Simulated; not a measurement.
# ScTiSe4: one candidate of a structure search

Aim: relax a trial structure of ScTiSe4 and see where it ends.

Program: an electronic-structure code. Level of theory: DFT PBE, scalar-relativistic, plane waves, PAW. These are calculated values, not measurements.

## 1. The system as given

It takes space group P6/mmm (No. 191, hexagonal). Conventional cell: a = 4.750 Å, b = 4.750 Å, c = 8.306 Å, α = 90.00°, β = 90.00°, γ = 120.00°. Around Sc (site symmetry 6/mmm) lie 12 Se at 3.37 Å. Ti (site symmetry 6/mmm) is surrounded by 12 Se at 3.51 Å. Around Se (site symmetry 3m) lie 3 Se at 2.74 Å and 3 Sc at 3.37 Å and 3 Ti at 3.51 Å.

As a file:

```xyz
6
Lattice="4.7500 0.0000 0.0000 -2.3750 4.1136 0.0000 0.0000 0.0000 8.3059" Properties=species:S:1:pos:R:3 pbc="T T T"
Sc    0.0000    0.0000    4.1530
Ti    0.0000    0.0000    0.0000
Se    0.0000    2.7424    2.1888
Se    0.0000    2.7424    6.1172
Se    2.3750    1.3712    6.1172
Se    2.3750    1.3712    2.1888
```

Recipe of the guess: random cell by space group and Wyckoff sites (P6/mmm, No. 191). Its size is a rough estimate.

## 2. The guess as it stands, on a coarse mesh

Contents of input.yaml:

```yaml
crystal:
  lattice:
    - [4.7500021, 0.0, 0.0]
    - [-2.37500105, 4.11362249, 0.0]
    - [0.0, 0.0, 8.30591531]
  atoms:
    - { symbol: Sc, position: [0.0, 0.0, 0.5] }
    - { symbol: Ti, position: [0.0, 0.0, 0.0], spin: 1.0 }
    - { symbol: Se, position: [0.33333333, 0.66666667, 0.26351876] }
    - { symbol: Se, position: [0.33333333, 0.66666667, 0.73648124] }
    - { symbol: Se, position: [0.66666667, 0.33333333, 0.73648124] }
    - { symbol: Se, position: [0.66666667, 0.33333333, 0.26351876] }
basis:
  ecutwfc: 420
kpoints:
  mp_grid: { grid: [6, 6, 2] }
hamiltonian:
  xc: pbe
scf:
  occupations: { method: gaussian, width: 0.1 }
  lower_state_search: "off"
output:
  forces: true
  stress: true
  eigenvalues: true
  populations: true
magnetization:
  spin_polarized: true
```

Command:

```bash
$ dft run input.yaml --threads 1 --pin off --max-ram 2560MiB --backend cpu --events-out ev --progress --plain --runs-dir out
```

Standard output (excerpt; [...] marks lines left out):

```text
Warning: RAYON_NUM_THREADS=1 ignored (pool sized by the plan → 1); use --threads N
[...]
Pseudopotentials: kind: paw
Pseudopotential: Sc, paw, valence charge 11, recommended cutoff 420 eV (normal), Sc.paw
Pseudopotential: Ti, paw, valence charge 12, recommended cutoff 420 eV (normal), Ti.paw
Pseudopotential: Se, paw, valence charge 16, recommended cutoff 420 eV (normal), Se.paw
Functional definition: PBE
[...]
Crystal: 6 atoms, lattice volume = 162.295 Å³
Basis set: ecut = 420 eV, 3129 PW (Γ), exchange–correlation on 64×64×120 points (8 copies of the dense FFT grid, shifted against one another)
Bands: 53, of which v1, the nominal top of the filled ones, is band 44 counted from 1 (43 counted from 0)
[...]
  atom   3  Se     0.00000000    -0.00000000    -0.02616049
  atom   4  Se    -0.00000000    -0.00000000     0.02616049
  atom   5  Se    -0.00000000     0.00000000     0.02616049
  atom   6  Se     0.00000000     0.00000000    -0.02616049
[...]
--- Stress (GPa, compression-positive) ---
       -2.695338       0.000000       0.000000
       -0.000000      -2.695338       0.000000
        0.000000       0.000000     -12.840514
  P = ⅓ Tr σ = -6.0771 GPa (-60.771 kbar)
--- Band table (eV; the first three rows and the last of 28) ---
[...]
--- Löwdin populations: 6 sites ---
  site symbol       q [e]    m [muB]
     0     Sc     10.0846     0.2248
     1     Ti     11.1555     2.2367
     2     Se     16.3443    -0.0322
     3     Se     16.3443    -0.0322
     4     Se     16.3443    -0.0322
     5     Se     16.3443    -0.0322
  spilling = 0.004401 (of n_electrons = 87.000000)
```

It took 66 s on 1 thread of Intel Xeon at 2.50GHz (Skylake/Cascade Lake), shared host; peak memory 0.58 GiB.

Site by site:

| atom | moment in the atom's sphere (μB) | Löwdin electrons |
| --- | --- | --- |
| Sc1 | 0.17 | 10.08 |
| Ti2 | 1.99 | 11.16 |
| Se3 | -0.02 | 16.34 |
| Se4 | -0.02 | 16.34 |
| Se5 | -0.02 | 16.34 |
| Se6 | -0.02 | 16.34 |

The Löwdin counts miss 0.38 of the 87 electrons, which the atomic orbitals do not span, so they are no charges.

Read-out: pressure -6.1 GPa, largest force 0.03 eV/Å, gap on this mesh none (metal). A guess like this is first relaxed loosely on the coarse mesh.

## 3. Coarse relaxation

Changes to input.yaml since step 2:

```diff
@@ -28 +28,6 @@
   spin_polarized: true
+relax:
+  adjacent_minimum: "off"
+  f_tol: 0.04
+  max_steps: 70
+  cell: { stress_tol: 0.4 }
```

Command:

```bash
$ dft run input.yaml --threads 1 --pin off --max-ram 2560MiB --backend cpu --events-out ev --progress --plain --runs-dir out
```

Standard output:

```text
Warning: RAYON_NUM_THREADS=1 ignored (pool sized by the plan → 1); use --threads N
Engine: dft, x86_64-unknown-linux-gnu
[... 5 set-up lines as earlier in the session ...]
  parameter kappa = 0.804
  parameter beta = 0.06672455060314922
  exchange = pbe_x(kappa = kappa, mu = beta*pi^2/3)
  correlation = pbe_c(beta = beta)
Crystal: 6 atoms, lattice volume = 162.295 Å³
Basis set: ecut = 420 eV, 3129 PW (Γ), exchange–correlation on 64×64×120 points (8 copies of the dense FFT grid, shifted against one another)
Bands: 53, of which v1, the nominal top of the filled ones, is band 44 counted from 1 (43 counted from 0)
Symmetry: 24 space group operations
Space group: P6/mmm (ITA 191), of the structure as read, at distance tolerance 5.5e-5 Å
Magnetic group: BNS 191.233 (UNI 1463), of the structure as read, at distance tolerance 5.5e-5 Å
k-points: 14 of 72
Non-local potential: Sc, projectors of the file, l = 0: 3, l = 1: 2, l = 2: 3, l = 3: 1
Non-local potential: Ti, projectors of the file, l = 0: 3, l = 1: 2, l = 2: 3, l = 3: 1
Non-local potential: Se, projectors of the file, l = 0: 2, l = 1: 2, l = 2: 3, l = 3: 1
PAW form: soft (Blöchl's): semilocal exchange-correlation on the pseudo side does not see the compensation charge
PAW one-centre angular grid: Sc, 590 points (default); XC on 64 Gauss nodes
PAW one-centre angular grid: Ti, 590 points (default); XC on 64 Gauss nodes
PAW one-centre angular grid: Se, 590 points (default); XC on 64 Gauss nodes
Initial density: superposition of atomic densities (chi_scale 0.1, normalization cell, long waves kept (reshape's long-wave potential 0.01 eV rms))
Starting moments: Σ|m| = 1 μB on 1 of 6 sites
Initial wavefunctions: pseudopotential atomic-orbital guess
Functional: x = pbe(κ = 0.804, μ = 0.2195149727645171), c = pbe(β = 0.06672455060314922)
SCF iter   1: F=—  HF=-26513.454323 eV  |F-HF|=—  |Δ(HF+E_count)|=         —  Δρ=1.06e-1 (↑1.06e-1 ↓3.10e-2)  dr2=6.41e1  dr2_m=2.59e0  M=3.016 μB ∫|m|=3.406 μB  β_m=1.00  ethr=3.10e-3  ⟨swp⟩=5.9  Hψ=4542  notcnv=0
preconditioner: auto → Kerker (q_TF=auto, 2.459 Å⁻¹)  [metal: Δε(μ)=0.005 eV  Ē_g=5.512 eV  σ=0.100 eV  W_gap=0.03  n_scr=36 (ndim 8)  ℏωp=16.2 eV  f_vac=0.000  D(μ)=10.77/eV (n_scr^D=122)]
spin=Collinear: Kerker preconditioning applied to the charge; magnetization (m = ρ↑ − ρ↓) channel mixes plain (no charge-response kernel on spin).
SCF iter   2: F=—  HF=-26513.385079 eV  |F-HF|=—  |Δ(HF+E_count)|=   6.92e-2  Δρ=1.00e-1 (↑1.00e-1 ↓2.93e-2)  dr2=5.21e1  dr2_m=3.75e0  M=0.094 μB ∫|m|=0.429 μB  β_m=0.30  ethr=3.10e-3  ⟨swp⟩=3.7  Hψ=3428  notcnv=0  defer=48
SCF iter   3: F=—  HF=-26510.751319 eV  |F-HF|=—  |Δ(HF+E_count)|=    2.63e0  Δρ=3.63e-2 (↑3.63e-2 ↓1.10e-2)  dr2=4.87e0  dr2_m=4.40e-1  M=1.167 μB ∫|m|=1.525 μB  β_m=0.30  ethr=3.10e-3  ⟨swp⟩=3.5  Hψ=3624  notcnv=0  defer=49
SCF iter   4: F=—  HF=-26510.588868 eV  |F-HF|=—  |Δ(HF+E_count)|=   1.62e-1  Δρ=1.36e-2 (↑1.36e-2 ↓8.93e-3)  dr2=5.82e-1  dr2_m=7.27e-2  M=2.227 μB ∫|m|=2.408 μB  β_m=1.00  ethr=3.10e-3  ⟨swp⟩=2.7  Hψ=1943  notcnv=0  defer=54
SCF iter   5: F=—  HF=-26510.743469 eV  |F-HF|=—  |Δ(HF+E_count)|=   1.55e-1  Δρ=3.44e-2 (↑3.44e-2 ↓8.31e-3)  dr2=6.80e0  dr2_m=4.12e-1  M=1.323 μB ∫|m|=1.619 μB  β_m=0.30  ethr=6.69e-4  ⟨swp⟩=3.0  Hψ=2776  notcnv=0  defer=70
SCF iter   6: F=—  HF=-26510.620602 eV  |F-HF|=—  |Δ(HF+E_count)|=   1.23e-1  Δρ=1.37e-2 (↑1.37e-2 ↓3.21e-3)  dr2=3.74e-1  dr2_m=9.55e-2  M=2.412 μB ∫|m|=2.614 μB  β_m=1.00  ethr=6.69e-4  ⟨swp⟩=3.0  Hψ=2309  notcnv=0  defer=60
SCF iter   7: F=—  HF=-26510.633584 eV  |F-HF|=—  |Δ(HF+E_count)|=   1.30e-2  Δρ=6.69e-3 (↑6.69e-3 ↓2.48e-3)  dr2=8.79e-2  dr2_m=2.59e-2  M=2.241 μB ∫|m|=2.433 μB  β_m=0.30  ethr=4.30e-4  ⟨swp⟩=2.4  Hψ=2426  notcnv=0  defer=57
SCF iter   8: F=—  HF=-26510.708042 eV  |F-HF|=—  |Δ(HF+E_count)|=   7.45e-2  Δρ=1.73e-2 (↑1.73e-2 ↓2.37e-3)  dr2=1.29e0  dr2_m=1.08e-1  M=1.950 μB ∫|m|=2.146 μB  β_m=0.30  ethr=1.01e-4  ⟨swp⟩=2.1  Hψ=2282  notcnv=0  defer=62
SCF iter   9: F=—  HF=-26510.681949 eV  |F-HF|=—  |Δ(HF+E_count)|=   2.61e-2  Δρ=2.57e-3 (↑2.57e-3 ↓1.51e-3)  dr2=6.73e-3  dr2_m=5.58e-3  M=2.323 μB ∫|m|=2.528 μB  β_m=1.00  ethr=1.01e-4  ⟨swp⟩=2.4  Hψ=2553  notcnv=0  defer=61
SCF iter  10: F=—  HF=-26510.697687 eV  |F-HF|=—  |Δ(HF+E_count)|=   1.57e-2  Δρ=5.88e-3 (↑5.88e-3 ↓1.12e-3)  dr2=1.59e-1  dr2_m=1.09e-2  M=2.435 μB ∫|m|=2.672 μB  β_m=1.00  ethr=7.74e-6  ⟨swp⟩=2.0  Hψ=2499  notcnv=0  defer=61
SCF iter  11: F=—  HF=-26510.695715 eV  |F-HF|=—  |Δ(HF+E_count)|=   1.97e-3  Δρ=1.85e-3 (↑1.03e-3 ↓1.85e-3)  dr2=7.74e-3  dr2_m=2.49e-3  M=2.367 μB ∫|m|=2.606 μB  β_m=0.30  ethr=7.74e-6  ⟨swp⟩=2.2  Hψ=2815  notcnv=0  defer=62
SCF iter  12: F=—  HF=-26510.708680 eV  |F-HF|=—  |Δ(HF+E_count)|=   1.30e-2  Δρ=7.95e-3 (↑7.95e-3 ↓1.38e-3)  dr2=2.12e-1  dr2_m=2.88e-2  M=2.211 μB ∫|m|=2.430 μB  β_m=0.30  ethr=7.74e-6  ⟨swp⟩=2.0  Hψ=2657  notcnv=0  defer=62
SCF iter  13: F=—  HF=-26510.706702 eV  |F-HF|=—  |Δ(HF+E_count)|=   1.98e-3  Δρ=2.89e-3 (↑2.89e-3 ↓4.38e-4)  dr2=3.45e-2  dr2_m=3.20e-3  M=2.285 μB ∫|m|=2.506 μB  β_m=1.00  ethr=7.74e-6  ⟨swp⟩=2.0  Hψ=2396  notcnv=0  defer=62
SCF iter  14: F=—  HF=-26510.707926 eV  |F-HF|=—  |Δ(HF+E_count)|=   1.22e-3  Δρ=1.09e-3 (↑3.10e-4 ↓1.09e-3)  dr2=4.28e-3  dr2_m=6.25e-4  M=2.318 μB ∫|m|=2.536 μB  β_m=1.00  ethr=7.74e-6  ⟨swp⟩=2.0  Hψ=1979  notcnv=0  defer=57
SCF iter  15: F=—  HF=-26510.708372 eV  |F-HF|=—  |Δ(HF+E_count)|=   4.46e-4  Δρ=5.41e-4 (↑2.36e-4 ↓5.41e-4)  dr2=4.62e-4  dr2_m=2.07e-4  M=2.337 μB ∫|m|=2.557 μB  β_m=0.30  ethr=4.92e-6  ⟨swp⟩=1.1  Hψ=1441  notcnv=0  defer=54
Mixer restart at iter 15: flushing history
spin-set hold released at iteration 15 (site moments' squared step at or under half its running peak, from the soft ceiling on): the magnetisation degrees of freedom join the quasi-Newton model from the next iteration; the mixer history was flushed
SCF iter  16: F=—  HF=-26510.708955 eV  |F-HF|=—  |Δ(HF+E_count)|=   5.83e-4  Δρ=1.18e-3 (↑1.18e-3 ↓4.37e-4)  dr2=2.87e-3  dr2_m=9.17e-4  M=2.359 μB ∫|m|=2.583 μB  β_m=0.65  ethr=5.31e-7  ⟨swp⟩=1.6  Hψ=1527  notcnv=0  defer=53  recentre
SCF iter  17: F=—  HF=-26510.709387 eV  |F-HF|=—  |Δ(HF+E_count)|=   4.32e-4  Δρ=5.26e-4 (↑5.26e-4 ↓2.41e-4)  dr2=3.33e-4  dr2_m=2.14e-4  M=2.354 μB ∫|m|=2.580 μB  β_m=0.82  ethr=5.31e-7  ⟨swp⟩=2.0  Hψ=2318  notcnv=0  defer=53
SCF iter  18: F=—  HF=-26510.709559 eV  |F-HF|=—  |Δ(HF+E_count)|=   1.72e-4  Δρ=2.54e-4 (↑2.54e-4 ↓1.57e-4)  dr2=4.03e-4  dr2_m=3.16e-5  M=2.358 μB ∫|m|=2.584 μB  β_m=0.73  ethr=3.82e-7  ⟨swp⟩=2.0  Hψ=2064  notcnv=0  defer=53
SCF iter  19: F=—  HF=-26510.709560 eV  |F-HF|=—  |Δ(HF+E_count)|=   1.53e-6  Δρ=1.40e-4 (↑1.40e-4 ↓3.46e-5)  dr2=6.35e-5  dr2_m=9.02e-6  M=2.357 μB ∫|m|=2.586 μB  β_m=0.71  ethr=3.82e-7  ⟨swp⟩=1.8  Hψ=1518  notcnv=0  defer=53
SCF iter  20: F=—  HF=-26510.709560 eV  |F-HF|=—  |Δ(HF+E_count)|=   1.15e-7  Δρ=4.39e-5 (↑4.39e-5 ↓1.68e-5)  dr2=7.09e-6  dr2_m=1.03e-6  M=2.356 μB ∫|m|=2.584 μB  β_m=0.86  ethr=7.30e-8  ⟨swp⟩=1.8  Hψ=1535  notcnv=0  defer=53
SCF iter  21: F=—  HF=-26510.709561 eV  |F-HF|=—  |Δ(HF+E_count)|=   7.70e-7  Δρ=1.53e-5 (↑1.53e-5 ↓7.12e-6)  dr2=6.44e-7  dr2_m=1.35e-7  M=2.358 μB ∫|m|=2.586 μB  β_m=0.79  ethr=8.15e-9  ⟨swp⟩=2.1  Hψ=1838  notcnv=0  defer=53
SCF iter  22: F=—  HF=-26510.709561 eV  |F-HF|=—  |Δ(HF+E_count)|=   1.91e-8  Δρ=9.26e-6 (↑9.26e-6 ↓4.31e-6)  dr2=4.33e-7  dr2_m=3.90e-8  M=2.358 μB ∫|m|=2.587 μB  β_m=0.80  ethr=7.40e-10  ⟨swp⟩=2.0  Hψ=2608  notcnv=0  defer=53
SCF iter  23: F=—  HF=-26510.709561 eV  |F-HF|=—  |Δ(HF+E_count)|=   1.63e-8  Δρ=6.36e-6 (↑6.36e-6 ↓2.53e-6)  dr2=2.32e-7  dr2_m=1.49e-8  M=2.359 μB ∫|m|=2.587 μB  β_m=0.87  ethr=4.98e-10  ⟨swp⟩=1.2  Hψ=1432  notcnv=0  defer=53
SCF iter  24: F=-26510.709561 eV  HF=-26510.709561 eV  |F-HF|=3.26e-9  |Δ(HF+E_count)|=   1.00e-9  Δρ=6.84e-7 (↑6.84e-7 ↓5.81e-7)  dr2=4.99e-9  dr2_m=2.50e-10  M=2.359 μB ∫|m|=2.587 μB  ethr=1.15e-10  ⟨swp⟩=6.4  Hψ=5029  notcnv=0
SCF 1 converged in 24 iterations: F = -26510.709561 eV  dr2 = 4.99e-9
relax step   1: F+E_penalty+E_count = -26510.70956111 eV  Δ(F+E_penalty+E_count) = +0.000e0 eV  max|allowed force component| = 2.616e-2 eV/Å  Δτ_max = 0.0000 Å  P = -6.077 GPa  Ω = 162.295 Å³  (24 SCF iters, dr2 threshold 1.00e-7 eV, accepted)
[... from here on, the SCF cycles and remarks between the steps are left out ...]
relax step   2: F+E_penalty+E_count = -26511.36387047 eV  Δ(F+E_penalty+E_count) = -6.543e-1 eV  max|allowed force component| = 1.575e-1 eV/Å  Δτ_max = 0.0014 Å  P = -5.454 GPa  Ω = 152.496 Å³  energy of the carried Pulay correction = +7.319e-4 eV  (10 SCF iters, dr2 threshold 6.00e-7 eV, accepted)
relax step   3: F+E_penalty+E_count = -26511.98757852 eV  Δ(F+E_penalty+E_count) = -6.237e-1 eV  max|allowed force component| = 2.855e-1 eV/Å  Δτ_max = 0.0295 Å  P = -4.663 GPa  Ω = 143.186 Å³  energy of the carried Pulay correction = +1.472e-3 eV  (12 SCF iters, dr2 threshold 6.00e-7 eV, accepted)
relax step   4: F+E_penalty+E_count = -26512.52450249 eV  Δ(F+E_penalty+E_count) = -5.369e-1 eV  max|allowed force component| = 2.835e-1 eV/Å  Δτ_max = 0.0543 Å  P = -3.108 GPa  Ω = 133.882 Å³  energy of the carried Pulay correction = +2.263e-3 eV  (11 SCF iters, dr2 threshold 6.00e-7 eV, accepted)
relax step   5: F+E_penalty+E_count = -26512.90775249 eV  Δ(F+E_penalty+E_count) = -3.832e-1 eV  max|allowed force component| = 1.616e-1 eV/Å  Δτ_max = 0.0542 Å  P = -1.080 GPa  Ω = 126.210 Å³  energy of the carried Pulay correction = +2.947e-3 eV  (11 SCF iters, dr2 threshold 6.00e-7 eV, accepted)
relax step   6: F+E_penalty+E_count = -26513.10736542 eV  Δ(F+E_penalty+E_count) = -1.996e-1 eV  max|allowed force component| = 8.179e-3 eV/Å  Δτ_max = 0.0321 Å  P = +0.177 GPa  Ω = 121.242 Å³  energy of the carried Pulay correction = +3.391e-3 eV  (11 SCF iters, dr2 threshold 6.00e-7 eV, accepted)
relax step   7: F+E_penalty+E_count = -26513.10534527 eV  Δ(F+E_penalty+E_count) = +2.020e-3 eV  max|allowed force component| = 8.149e-3 eV/Å  Δτ_max = 0.0000 Å  P = +0.173 GPa  Ω = 121.242 Å³  stress off target by 2.62e-1 GPa  SCF on the basis re-selected at this cell (its energy is not comparable with the rows above)  (8 SCF iters)
basis re-selected at this cell: Δ(F+E_penalty+E_count) = +2.020e-3 eV, ΔP = -0.003 GPa vs the last step (what re-selecting the basis moved, of the pressure what is left beyond the Pulay correction that the steps carried, after the strain that the cell walked since its last selection, with what the two solves' SCF thresholds leave and, on support functions, any second-order correction that the steps lacked; it is no measure of the basis error at this ecutwfc). The dense FFT grid was sized anew with the basis: this SCF ran on 32×32×45 points, the steps before it on 32×32×60, so part of this shift can come from that change (see relax.cell in the input reference). This SCF's stress stands 2.62e-1 GPa from its target on what of the cell is left free (relax.cell.stress_tol is 4.00e-1 GPa) and its largest allowed force component is 8.15e-3 eV/Å (relax.f_tol is 4.00e-2 eV/Å): within both
SCF converged after 8 iterations
Magnetization: 0.7713 μB (43.8856 up, 43.1144 down)
Absolute magnetization: 1.1020 μB (∫|ρ↑−ρ↓|, with the PAW one-centre terms)
Spin contamination: 0.0752 ħ² per cell (⟨S²⟩ above its minimum at these occupations)
Per-site moments (μB) at R_I (Å): [(-0.06582245483208744, 1.291469611630788), (0.8088564148842367, 1.2890425453184988), (-0.016949033783559126, 1.12610794997559), (-0.016949033783559248, 1.12610794997559), (-0.016949033783559074, 1.12610794997559), (-0.01694903378355923, 1.12610794997559)]
Free energy (F): -26513.105345 eV
Harris-Foulkes:  -26513.105345 eV  (|F-HF|=5.82e-11)
Internal energy: -26513.087426 eV  (E = F + TS)
E sigma→0 (E₀):  -26513.096386 eV
Entropy (-TS):   -0.017919 eV (-2.987 meV/atom)
Fermi energy:    11.938298 eV
--- Per-component energies (eV) ---
  E_band       = -1666.167655
  E_kinetic    = 1004.751764
  E_local      = -10266.687261  (includes V_loc(G=0)·N_el)
  E_nonlocal   = -2285.242869
  E_hartree    = 4970.843382
  E_xc         = -619.403139
  E_vxc        = -644.870298  (∫ρ·V_xc dr)
  E_paw        = -9650.527980  (= ΣΔE_a)
  E_vpaw       = 584.196556  (= ΣTr[D̂ρ^β])
  E_aug_tail   = -0.002240  (compensation charges beyond the density's cutoff)
  E_ewald      = -9666.819084
  E_smearing   = -0.017919  (= −TS)
  E_closure    = -0.000000  (closes the sum)
  Σ components = -26513.105345   (vs F -26513.105345, Δ=0.00e0)
--- Forces (eV/Å), atoms counted from 1 ---
  atom   1  Sc     0.00000000    -0.00000000     0.00000000
  atom   2  Ti     0.00000000    -0.00000000     0.00000000
  atom   3  Se    -0.00000000     0.00000000     0.00814856
  atom   4  Se    -0.00000000     0.00000000    -0.00814856
  atom   5  Se     0.00000000    -0.00000000    -0.00814856
  atom   6  Se    -0.00000000    -0.00000000     0.00814856
  max |Σ_I F_I| component: 6.48e-17 eV/Å
--- Stress (GPa, compression-positive) ---
        0.262362       0.000000       0.000000
        0.000000       0.262362       0.000000
        0.000000       0.000000      -0.005111
  P = ⅓ Tr σ = 0.1732 GPa (1.732 kbar)
--- Band table (eV; the first three rows and the last of 28) ---
  k-point 0 ↑: bands = ["-45.9863", "-38.5259", "-36.3547", "-36.3547", "-36.3546", "-36.3546", "-36.3416", "-36.3416", "-36.3414", "-36.3414", "-36.3063", "-36.3063", "-36.3042", "-36.3042", "-36.2993", "-36.2993", "-36.2974", "-36.2974", "-36.2964", "-36.2887", "-36.2815", "-36.2736", "-22.3253", "-22.3253", "-22.0817", "-17.1734", "-17.1734", "-17.0373", "-3.8540", "-2.5428", "0.3017", "1.4818", "4.9369", "6.1650", "6.1650", "7.6538", "7.6538", "9.1475", "9.5373", "9.5373", "9.8680", "9.8680", "10.4982", "11.1571", "11.7884", "11.7884", "13.3824", "13.3824", "13.6783", "13.6783", "13.6882", "14.1213", "14.4699"]
[... 3 lines left out ...]
--- Relaxed structure (6 steps of the walk, 6 accepted, 1 SCFs on fresh bases) ---
  F+E_penalty+E_count = -26513.10534527 eV   max|allowed force component| = 8.149e-3 eV/Å   (the final SCF, on the basis selected at the relaxed cell)
  cell:  # Å, volume = 121.2423 Å³
    - [4.728427113127161, -2.236168091358666e-34, 0.0]
    - [-2.3642135565635805, 4.094937999911237, 0.0]
    - [0.0, 0.0, 6.261670844270487]
  atoms:
    - { symbol: Sc, position: [-2.1875755411380976e-35, -1.8410338557830047e-35, 0.5] }
    - { symbol: Ti, position: [-3.7411212441343726e-35, -1.2314199962522078e-35, -2.7847197428693054e-19] }
    - { symbol: Se, position: [0.33333333333333337, 0.6666666666666667, 0.24286479481531825] }
    - { symbol: Se, position: [0.33333333333333337, 0.6666666666666667, 0.7571352051846817] }
    - { symbol: Se, position: [0.6666666666666667, 0.33333333333333337, 0.7571352051846817] }
    - { symbol: Se, position: [0.6666666666666667, 0.33333333333333337, 0.24286479481531825] }
--- Löwdin populations: 6 sites ---
  site symbol       q [e]    m [muB]
     0     Sc     10.2637    -0.0945
     1     Ti     11.3295     0.9515
     2     Se     16.2473    -0.0253
     3     Se     16.2473    -0.0253
     4     Se     16.2473    -0.0253
     5     Se     16.2473    -0.0253
  spilling = 0.004801 (of n_electrons = 87.000000)
```

It took 5.4 min on 1 thread of Intel Xeon at 2.50GHz (Skylake/Cascade Lake), shared host; peak memory 0.62 GiB.

Step by step:

| step | energy from step 1 (eV/cell) | largest force component (eV/Å) | pressure (GPa) | volume (Å³) |
| --- | --- | --- | --- | --- |
| 1 | 0.0000 | 0.0262 | -6.08 | 162.30 |
| 2 | -0.6543 | 0.1575 | -5.45 | 152.50 |
| 3 | -1.2780 | 0.2855 | -4.66 | 143.19 |
| 4 | -1.8149 | 0.2835 | -3.11 | 133.88 |
| 5 | -2.1982 | 0.1616 | -1.08 | 126.21 |
| 6 | -2.3978 | 0.0082 | 0.18 | 121.24 |
| 7 | -2.3958 | 0.0081 | 0.17 | 121.24 |

Step 1 is the start. Step 7 repeats the geometry before it on a plane-wave basis chosen anew for that cell, so its energy need not be comparable with the rows above.

|  | before | after | change |
| --- | --- | --- | --- |
| a (Å) | 4.750 | 4.728 | -0.5 % |
| b (Å) | 4.750 | 4.728 | -0.5 % |
| c (Å) | 8.306 | 6.262 | -24.6 % |
| volume (Å³/atom) | 27.05 | 20.21 | -25.3 % |
| shortest distance (Å) | 2.742 | 2.730 | -0.5 % |
| space group (0.01 Å) | P6/mmm | P6/mmm | same |

Forces and stress were held to the start's 24 operations: a distortion of lower symmetry was not tested.

By site:

| atom | moment in the atom's sphere (μB) | Löwdin electrons |
| --- | --- | --- |
| Sc1 | -0.07 | 10.26 |
| Ti2 | 0.81 | 11.33 |
| Se3 | -0.02 | 16.25 |
| Se4 | -0.02 | 16.25 |
| Se5 | -0.02 | 16.25 |
| Se6 | -0.02 | 16.25 |

The Löwdin counts miss 0.42 of the 87 electrons, which the atomic orbitals do not span, so they are no charges.

(Continued in part 2 of 3.)
